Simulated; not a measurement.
# CH3FO (SMILES OCF): SVWN5/aug-cc-pVDZ

What is the electronic atomisation energy of CH3FO at SVWN5/aug-cc-pVDZ? 

The calculation is run with an electronic-structure code.

42 further runs of the same task are left out: 42 set aside as unsound or not needed. Runs told in other sessions of the task aren't counted.

## (1) The molecule

CH3FO: 6 atoms, total charge 0, spin state singlet. SMILES: `OCF`. The coordinates come from a PBE0-D4/def2-TZVP relaxation. This is one conformer, not always the lowest.

Bond lengths: O1–C2 1.370 Å, C2–F3 1.381 Å, O1–H4 0.962 Å, C2–H5 1.096 Å, C2–H6 1.091 Å. Angles: O1–C2–F3 111.1°, O1–C2–H5 112.9°, O1–C2–H6 107.4°, F3–C2–H5 106.3°, F3–C2–H6 107.8°, C2–O1–H4 109.3°, H5–C2–H6 111.3°.

## (2) A single-point energy at SVWN5/aug-cc-pVDZ

File in.yaml:

```yaml
crystal:
  periodic: [false, false, false]
  atoms:
    - {symbol: O, position_ang: [-0.794000, -0.697200, -0.247400]}
    - {symbol: C, position_ang: [0.250200, 0.049000, 0.230800]}
    - {symbol: F, position_ang: [-0.094100, 1.383200, 0.323800]}
    - {symbol: H, position_ang: [-0.928700, -0.495100, -1.178000]}
    - {symbol: H, position_ang: [1.136800, 0.004900, -0.412500]}
    - {symbol: H, position_ang: [0.472100, -0.308800, 1.237300]}
basis:
  gaussian:
    orbitals: aug-cc-pVDZ
magnetization:
  spin_polarized: false
  initial_magnetization: 0
hamiltonian:
  xc: {name: SVWN5}
accuracy: high
output: {orbitals: {seedname: orbitals}}
```

Launch:

```sh
$ dft run in.yaml --threads 1 --pin off --max-ram 2610MiB --events-out events.jsonl --progress --plain --runs-dir runs
```

Standard output:

```text
Warning: RAYON_NUM_THREADS=1 ignored (pool sized by the plan → 1); use --threads N
Functional definition: SVWN5
  name "SVWN5"
  exchange = slater_x
  correlation = vwn5_c
1952 factors; integrals over basis functions are off by at most 3.1e-9 eV
mean field evaluation 1: about -5802.7367 eV, gradient 5.4e1 eV
mean field evaluation 2: about -5786.6461 eV, gradient 1.1e2 eV
mean field evaluation 4: about -5808.3654 eV, gradient 6.7e0 eV
mean field evaluation 8: about -5808.4413 eV, gradient 7.7e-1 eV
mean field evaluation 16: about -5808.4423 eV, gradient 9.2e-6 eV
mean field -5808.44231884 eV, -213.4563181138 hartree, gradient 4.7e-8 eV, S^2 0.000000; 0 other end points of the search recorded, 0 dependent functions left out
reference -5808.44232435 eV, -213.4563183164 hartree; 13, 13 occupied and 83, 83 virtual orbitals, 1952 factors
Total energy: -5808.44232435 eV, -213.4563183164 hartree
```

It took 3.6 s on 1 thread of Arm Neoverse V2, shared host; peak memory 0.22 GiB.

## (3) The C atom, same level

File run.yaml:

```yaml
basis:
  gaussian: {orbitals: aug-cc-pVDZ}
crystal:
  periodic: [false, false, false]
  atoms:
    - {symbol: C, position_ang: [0.000000, 0.000000, 0.000000]}
magnetization: {spin_polarized: true, initial_magnetization: 2}
hamiltonian: {xc: {name: SVWN5}}
accuracy: high
```

Run the same way, it converges to -37.46043 Eh (log not shown).

## (4) The F atom at the same level

File molecule.yaml:

```yaml
crystal:
  periodic: [false, false, false]
  atoms:
    - {symbol: F, position_ang: [0.000000, 0.000000, 0.000000]}
basis:
  gaussian:
    orbitals: aug-cc-pVDZ
hamiltonian:
  xc: {name: SVWN5}
accuracy: high
magnetization:
  spin_polarized: true
  initial_magnetization: 1
```

Run the same way, it converges to -99.07478 Eh (log not shown).

## (5) The H atom, same level

File molecule.yaml:

```yaml
crystal:
  periodic: [false, false, false]
  atoms:
    - {symbol: H, position_ang: [0.000000, 0.000000, 0.000000]}
basis:
  gaussian: {orbitals: aug-cc-pVDZ}
magnetization: {spin_polarized: true, initial_magnetization: 1}
hamiltonian: {xc: {name: SVWN5}}
accuracy: high
```

Run the same way, it converges to -0.47801 Eh (log not shown).

## (6) The O atom at the same level

File in.yaml:

```yaml
crystal:
  periodic: [false, false, false]
  atoms:
    - symbol: O
      position_ang: [0.000000, 0.000000, 0.000000]
basis:
  gaussian: {orbitals: aug-cc-pVDZ}
magnetization: {spin_polarized: true, initial_magnetization: 2}
hamiltonian: {xc: {name: SVWN5}}
accuracy: high
```

Run the same way, it converges to -74.50458 Eh (log not shown).

## (7) What came out

Level: SVWN5/aug-cc-pVDZ.

```
                     quantity          value
       molecule: total energy  -213.45632 Eh
        molecule: HOMO energy       -7.58 eV
        molecule: LUMO energy       -0.77 eV
      molecule: HOMO–LUMO gap        6.81 eV
         C atom: total energy   -37.46043 Eh
                 C atom: ⟨S²⟩          2.002
         F atom: total energy   -99.07478 Eh
                 F atom: ⟨S²⟩          0.751
         H atom: total energy    -0.47801 Eh
                 H atom: ⟨S²⟩          0.750
         O atom: total energy   -74.50458 Eh
                 O atom: ⟨S²⟩          2.004
electronic atomisation energy      26.735 eV
```

**Reading.** Taking the molecule apart into free atoms costs 26.74 eV (617 kcal/mol), before zero-point energy and without spin-orbit coupling.
